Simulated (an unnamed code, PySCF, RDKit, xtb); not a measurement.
# Which structure has the formula CH3ClIn?, part 2 of 2

Given the formula CH3ClIn (odd number of electrons) and nothing else, which arrangement of the atoms is the most stable in the gas at 298.15 K, and what are its properties?

xtb, the unnamed code and PySCF; isolated molecules. The steps go on from the part before.

## (12) The ranking

Energies in kcal/mol from c260; G adds the thermal terms to the CCSD(T)/def2-SVP + MP2/def2-TZVPP - MP2/def2-SVP energy.

```csv
label,SMILES,spin,"r2SCAN-D4/def2-SVP, relaxed",HF/def2-SVP,MP2/def2-SVP,CCSD(T)/def2-SVP + MP2/def2-TZVPP - MP2/def2-SVP,G,share at equilibrium,T1
c260,[CH3][In][Cl],doublet,0.0,0.0,0.0,0.0,0.0,100.0 %,0.013
c734a,Cl[CH2][InH],doublet,54.2,57.2,53.7,53.4,51.0,< 0.1 %,0.012
```

Lowest found: c260, `[CH3][In][Cl]`, a doublet of point group C1. Bond lengths: C1–In3 2.244 Å, Cl2–In3 2.409 Å, C1–H4 1.099 Å, C1–H5 1.099 Å, C1–H6 1.096 Å. Angles: C1–In3–Cl2 111.0°, In3–C1–H4 105.6°, In3–C1–H5 105.3°, In3–C1–H6 110.8°, H4–C1–H5 111.1°, H4–C1–H6 111.7°, H5–C1–H6 112.1°.

```xyz
6

C     0.8359    0.1157   -0.8673
Cl   -0.9479   -1.4870    2.1269
In   -0.6355   -1.4670   -0.2613
H     1.8030   -0.2081   -0.4567
H     0.4882    1.0371   -0.3790
H     0.8715    0.2160   -1.9585
```

## (13) Density, orbitals and dipole (PBE0/def2-TZVPD)

input.yaml

```yaml
basis:
  gaussian:
    orbitals: def2-TZVPD
crystal:
  periodic: [false, false, false]
  atoms:
    - symbol: C
      position_ang: [0.835872, 0.115694, -0.867284]
    - symbol: Cl
      position_ang: [-0.947869, -1.486998, 2.126942]
    - symbol: In
      position_ang: [-0.635521, -1.467004, -0.261253]
    - symbol: H
      position_ang: [1.802981, -0.208122, -0.456710]
    - symbol: H
      position_ang: [0.488166, 1.037145, -0.379040]
    - symbol: H
      position_ang: [0.871451, 0.216037, -1.958524]
magnetization:
  spin_polarized: true
  initial_magnetization: 1
hamiltonian:
  xc: pbe0
output: {forces: true, orbitals: {seedname: orbitals}}
```

Started as:

```bash
dft run input.yaml --threads 1 --pin off --max-ram 2610MiB --events-out events.jsonl --progress --plain --runs-dir runs
```

What it wrote (excerpt; [...] marks lines left out):

```text
Warning: RAYON_NUM_THREADS=1 ignored (pool sized by the plan → 1); use --threads N
Functional definition: PBE0
  name "PBE0"
[...]
1148 factors; their error is unknown
[...]
mean field -18778.70644096 eV, -690.1047330407 hartree, gradient 4.7e-5 eV, S^2 0.758115; 0 other end points of the search recorded, 0 dependent functions left out
[...]
reference -18778.70648811 eV, -690.1047347736 hartree; 24, 23 occupied and 142, 143 virtual orbitals, 1148 factors
Total energy: -18778.70648811 eV, -690.1047347736 hartree
Atom 0 at     0.835872     0.115694    -0.867284 Å, force     0.057060     0.054433    -0.014434 eV/Å
Atom 1 at    -0.947869    -1.486998     2.126942 Å, force     0.018687    -0.009164    -0.208860 eV/Å
Atom 2 at    -0.635521    -1.467004    -0.261253 Å, force     0.119437     0.162771     0.156801 eV/Å
Atom 3 at     1.802981    -0.208122    -0.456710 Å, force    -0.274002     0.097155    -0.115384 eV/Å
Atom 4 at     0.488166     1.037145    -0.379040 Å, force     0.101226    -0.263050    -0.138267 eV/Å
Atom 5 at     0.871451     0.216037    -1.958524 Å, force    -0.022408    -0.042144     0.320143 eV/Å
Dipole moment:     0.176265     0.094659    -0.746403 e Å
```

Run time: 26 s. Hardware: 1 thread of AMD EPYC (Zen 3), shared host.

## (14) Frequencies after a tight-binding relaxation (GFN2-xTB)

start.xyz

```xyz
6
c260
C      0.835872     0.115694    -0.867284
Cl    -0.947869    -1.486998     2.126942
In    -0.635521    -1.467004    -0.261253
H      1.802981    -0.208122    -0.456710
H      0.488166     1.037145    -0.379040
H      0.871451     0.216037    -1.958524
```

Started as:

```bash
xtb start.xyz --gfn 2 --ohess tight --uhf 1
```

What it wrote (excerpt; [...] marks lines left out):

```text
* xtb version 6.7.1
[...]
          :  # basis functions                  27          :
[...]
          :  # electrons                        17          :
[...]
          :  Hamiltonian                  GFN2-xTB          :
[...]
          :  net charge                          0          :
          :  unpaired electrons                  1          :
[...]
   *** convergence criteria satisfied after 14 iterations ***
[...]
   *** GEOMETRY OPTIMIZATION CONVERGED AFTER 8 ITERATIONS ***
[...]
   *** convergence criteria satisfied after 3 iterations ***
[...]
         ::                     SUMMARY                     ::
         :::::::::::::::::::::::::::::::::::::::::::::::::::::
         :: total energy              -9.459281983850 Eh    ::
         :: gradient norm              0.000082459403 Eh/a0 ::
         :: HOMO-LUMO gap              4.680839172896 eV    ::
         ::.................................................::
         :: SCC energy                -9.514869715537 Eh    ::
         :: -> isotropic ES            0.014726902127 Eh    ::
         :: -> anisotropic ES          0.003071198650 Eh    ::
         :: -> anisotropic XC          0.003450954112 Eh    ::
         :: -> dispersion             -0.002764906832 Eh    ::
         :: repulsion energy           0.055587731687 Eh    ::
         :: add. restraining           0.000000000000 Eh    ::
         :: total charge               0.000000000000 e     ::
         :::::::::::::::::::::::::::::::::::::::::::::::::::::
[...]
         9        1.0000           -0.3491932              -9.5020 (HOMO)
        10                         -0.1771756              -4.8212 (LUMO)
[...]
     #   Z          covCN         q      C6AA      α(0)
     1   6 C        3.522    -0.174    25.428     7.430
     2  17 Cl       0.780    -0.316   109.124    15.980
     3  49 In       1.526     0.297   379.703    44.490
     4   1 H        0.925     0.062     2.171     2.304
     5   1 H        0.925     0.063     2.160     2.298
     6   1 H        0.925     0.067     2.116     2.275
[...]
          | TOTAL ENERGY               -9.459281983850 Eh   |
          | TOTAL ENTHALPY             -9.419367864971 Eh   |
          | TOTAL FREE ENERGY          -9.458042861117 Eh   |
          | GRADIENT NORM               0.000082467083 Eh/α |
[...]
```

## (15) Electronic excitations (TD-B3LYP/def2-SVPD)

calc.py

```python
# [CH3][In][Cl]
from pyscf import gto, dft, tdscf

mol = gto.M(
    atom=[
    ('C', (0.835872, 0.115694, -0.867284)),
    ('Cl', (-0.947869, -1.486998, 2.126942)),
    ('In', (-0.635521, -1.467004, -0.261253)),
    ('H', (1.802981, -0.208122, -0.456710)),
    ('H', (0.488166, 1.037145, -0.379040)),
    ('H', (0.871451, 0.216037, -1.958524)),
],
    max_memory=1860,
    spin=1,
    basis='def2-svpd',
    ecp={'In': 'def2-svp'},
    verbose=3,
)

ks = dft.UKS(mol, xc='b3lyp')
ks = ks.density_fit(auxbasis='def2-universal-jkfit')
ks.grids.level = 2
ks.max_cycle = 100
ks.kernel()
if not ks.converged:
    ks = ks.newton().run(ks.mo_coeff, ks.mo_occ)

e_tot = ks.e_tot
print('E(%s) = %.9f' % ('B3LYP', e_tot))

td = tdscf.TDA(ks)
td.nstates = 5
td.kernel()
td.analyze()
roots = td.e * 27.211386
osc = td.oscillator_strength()
print('state   eV      nm      f')
for i, (w, f) in enumerate(zip(roots, osc), 1):
    print('%3d %9.4f %8.1f %9.5f' % (i, w, 1239.842 / w, f))
```

Started as:

```bash
OMP_NUM_THREADS=1 python calc.py
```

What it wrote:

```text
WARN: HOMO -0.626318100017051 >= LUMO -0.626318100017051

converged SCF energy = -690.191905449964  <S^2> = 0.75611996  2S+1 = 2.0061106
E(B3LYP) = -690.191905450
Excitation energies (eV)
[2.83352701 3.1661056  3.31863609 3.53434371 4.68806639]

** Excitation energies and oscillator strengths **
state   eV      nm      f
  1    2.8335    437.6   0.03024
  2    3.1661    391.6   0.02340
  3    3.3186    373.6   0.00365
  4    3.5343    350.8   0.05067
  5    4.6881    264.5   0.08687
```

The roots found:

```csv
excited state,energy (eV),strength
1,2.834,0.0302
2,3.166,0.0234
3,3.319,0.0037
4,3.534,0.0507
5,4.688,0.0869
```

## (16) The cation at the same geometry (PBE0/def2-TZVPD)

input.yaml

```yaml
crystal:
  periodic: [false, false, false]
  atoms:
    - {symbol: C, position_ang: [0.835872, 0.115694, -0.867284]}
    - {symbol: Cl, position_ang: [-0.947869, -1.486998, 2.126942]}
    - {symbol: In, position_ang: [-0.635521, -1.467004, -0.261253]}
    - {symbol: H, position_ang: [1.802981, -0.208122, -0.456710]}
    - {symbol: H, position_ang: [0.488166, 1.037145, -0.379040]}
    - {symbol: H, position_ang: [0.871451, 0.216037, -1.958524]}
basis:
  gaussian: {orbitals: def2-TZVPD}
total_charge: 1
hamiltonian: {xc: {name: PBE0}}
```

Started as:

```bash
dft run input.yaml --threads 1 --pin off --max-ram 2610MiB --events-out events.jsonl --progress --plain --runs-dir runs
```

What it wrote:

```text
Warning: RAYON_NUM_THREADS=1 ignored (pool sized by the plan → 1); use --threads N
[... 2 set-up lines as earlier in the session ...]
  parameter a = 0.25
  parameter kappa = 0.804
  parameter beta = 0.06672455060314922
  exchange = (1 - a)*pbe_x(kappa = kappa, mu = beta*pi^2/3) + a*exact_x
  correlation = pbe_c(beta = beta)
1148 factors; their error is unknown
mean field evaluation 1: about -18754.7073 eV, gradient 7.9e1 eV
mean field evaluation 2: about -18720.4715 eV, gradient 1.3e2 eV
mean field evaluation 4: about -18770.0510 eV, gradient 1.4e1 eV
mean field evaluation 8: about -18770.5806 eV, gradient 2.1e-1 eV
mean field evaluation 16: about -18770.6393 eV, gradient 2.3e-4 eV
mean field -18770.63926807 eV, -689.8082699051 hartree, gradient 4.7e-5 eV, S^2 0.000000; 0 other end points of the search recorded, 0 dependent functions left out
reference -18770.63930695 eV, -689.8082713340 hartree; 23, 23 occupied and 143, 143 virtual orbitals, 1148 factors
Total energy: -18770.63930695 eV, -689.8082713340 hartree
```

Wall time 9.6 s (1 thread of AMD EPYC (Zen 3), shared host).

Difference from the parent: 8.07 eV. Only this spin of the product was run; a higher spin can lie lower.

## (17) The anion at the same geometry (PBE0/def2-TZVPD)

input.yaml, as its differences from that of step 16:

```diff
@@ -11,3 +11,4 @@
   gaussian: {orbitals: def2-TZVPD}
-total_charge: 1
 hamiltonian: {xc: {name: PBE0}}
+total_charge: -1
+scf: {lower_state_search: off}
```

Started as:

```bash
dft run input.yaml --threads 1 --pin off --max-ram 2610MiB --events-out events.jsonl --progress --plain --runs-dir runs
```

What it wrote (excerpt; [...] marks lines left out):

```text
Warning: RAYON_NUM_THREADS=1 ignored (pool sized by the plan → 1); use --threads N
[... 2 set-up lines as earlier in the session ...]
[...]
1148 factors; their error is unknown
[...]
mean field -18780.38544982 eV, -690.1664354785 hartree, gradient 1.2e-6 eV, S^2 0.000000; 0 other end points of the search recorded, 0 dependent functions left out
reference -18780.38548984 eV, -690.1664369490 hartree; 24, 24 occupied and 142, 142 virtual orbitals, 1148 factors
Total energy: -18780.38548984 eV, -690.1664369490 hartree
Checks for a lower state left out: stability, starts, cluster_reference, orbital_swaps, neighbouring_geometries, increment
```

Run time: 6.6 s. Hardware: 1 thread of AMD EPYC (Zen 3), shared host.

Parent less the species with the added electron: 1.68 eV.

## (18) The quartet at the same geometry (PBE0/def2-TZVPD)

input.yaml, as its differences from that of step 17:

```diff
@@ -11,4 +11,3 @@
   gaussian: {orbitals: def2-TZVPD}
-hamiltonian: {xc: {name: PBE0}}
-total_charge: -1
-scf: {lower_state_search: off}
+hamiltonian: {xc: pbe0}
+magnetization: {spin_polarized: true, initial_magnetization: 3}
```

Started as:

```bash
dft run input.yaml --threads 1 --pin off --max-ram 2610MiB --events-out events.jsonl --progress --plain --runs-dir runs
```

What it wrote (excerpt; [...] marks lines left out):

```text
Warning: RAYON_NUM_THREADS=1 ignored (pool sized by the plan → 1); use --threads N
[... 7 set-up lines as earlier in the session ...]
1148 factors; their error is unknown
mean field evaluation 1: about -18764.5866 eV, gradient 4.0e1 eV
mean field evaluation 2: about -18728.9271 eV, gradient 7.4e1 eV
mean field evaluation 4: about -18772.7740 eV, gradient 1.4e1 eV
mean field evaluation 8: about -18774.0287 eV, gradient 8.0e-1 eV
mean field evaluation 16: about -18774.1196 eV, gradient 2.2e-2 eV
mean field evaluation 32: about -18774.1197 eV, gradient 3.0e-5 eV
mean field -18774.11965053 eV, -689.9361716016 hartree, gradient 5.0e-6 eV, S^2 3.760125; 4 other end points of the search recorded, 0 dependent functions left out
reference -18774.11970070 eV, -689.9361734452 hartree; 25, 22 occupied and 141, 144 virtual orbitals, 1148 factors
Total energy: -18774.11970070 eV, -689.9361734452 hartree
```

Run time: 43 s. Hardware: 1 thread of AMD EPYC (Zen 3), shared host.

It lies 4.59 eV above the doublet.

## (19) Stability of the SCF solution (PBE0/def2-SVP)

calc.py

```python
from pyscf import gto, dft

mol = gto.Mole()
mol.atom = [
    ('C', (0.835872, 0.115694, -0.867284)),
    ('Cl', (-0.947869, -1.486998, 2.126942)),
    ('In', (-0.635521, -1.467004, -0.261253)),
    ('H', (1.802981, -0.208122, -0.456710)),
    ('H', (0.488166, 1.037145, -0.379040)),
    ('H', (0.871451, 0.216037, -1.958524)),
]
mol.basis = 'def2-svp'
mol.max_memory = 1860
mol.spin = 1
mol.ecp = {'In': 'def2-svp'}
mol.verbose = 3
mol.charge = 0
mol.build()

mf = dft.UKS(mol)
mf.xc = 'pbe0'
mf = mf.density_fit(auxbasis='def2-universal-jkfit')
mf.grids.level = 3
mf.max_cycle = 100
mf.kernel()
if not mf.converged:
    mf = mf.newton().run(mf.mo_coeff, mf.mo_occ)

e_final = mf.e_tot
print(f'total energy: {e_final:.8f} hartree')
mo_i, mo_e, stable_i, stable_e = mf.stability(internal=True, external=True, return_status=True)
print('stable: internal', stable_i, 'external', stable_e)
```

Started as:

```bash
OMP_NUM_THREADS=1 python calc.py
```

What it wrote:

```text
WARN: HOMO -0.627511018772446 >= LUMO -0.627511018772446

converged SCF energy = -689.892902900958  <S^2> = 0.75740452  2S+1 = 2.0073909
total energy: -689.89290290 hartree
<class 'pyscf.df.df_jk.DFUKS'> wavefunction is stable in the internal stability analysis
<class 'pyscf.df.df_jk.DFUKS'> wavefunction is stable in the real -> complex stability analysis
<class 'pyscf.df.df_jk.DFUKS'> wavefunction has an UHF/UKS -> GHF/GKS instability
stable: internal True external False
```

The stability test raises a flag; for an open shell a flag towards a general spinor solution can be the free rotation of the spin.

## (20) Results

This closing draws on all 2 parts.

```
                                                     quantity                                                                    value
                                       lowest structure found                                               [CH3][In][Cl], doublet, C1
                                                next finalist                         Cl[CH2][InH], doublet, 51.0 kcal/mol higher in G
                    share at equilibrium, among the finalists                                                                  100.0 %
                                                       funnel  19 starts, 12 minima at GFN2-xTB, 5 screening runs, 3 relaxed, 2 ranked
harmonic wavenumbers, lowest and highest (r2SCAN-D4/def2-SVP)                                                         7i and 3211 cm⁻¹
                          rotational constants, same geometry                                            0.3162, 0.08463, 0.06765 cm⁻¹
                              dipole moment (PBE0/def2-TZVPD)                                                                   3.71 D
         HOMO energy (highest over α and β) (PBE0/def2-TZVPD)                                                                 -6.11 eV
          LUMO energy (lowest over α and β) (PBE0/def2-TZVPD)                                                                 -3.35 eV
                       lowest excitation (TD-B3LYP/def2-SVPD)                                                      2.83 eV (f = 0.030)
                 strongest of the states computed, same level                                                      4.69 eV (f = 0.087)
           vertical ionisation energy (to the singlet cation)                                                                  8.07 eV
                                   vertical electron affinity                                                                  1.68 eV
                                vertical quartet less doublet                                                                 +4.59 eV
```

In words: `[CH3][In][Cl]` comes out lowest. The margin of 51.0 kcal/mol over the next finalist is beyond the usual error of the last level; it says nothing of structures that weren't ranked. r2SCAN-D4/def2-SVP, relaxed, HF/def2-SVP and MP2/def2-SVP already put its bonding pattern lowest among the structures in one piece. Spin-orbit coupling, which matters for elements this heavy, is left out. The stability test raises a flag; for an open shell a flag towards a general spinor solution can be the free rotation of the spin. Lowest found is not proven lowest: the search is finite, and each finalist counts with one conformer. Patterns outside the rules of the enumeration were met only by chance.
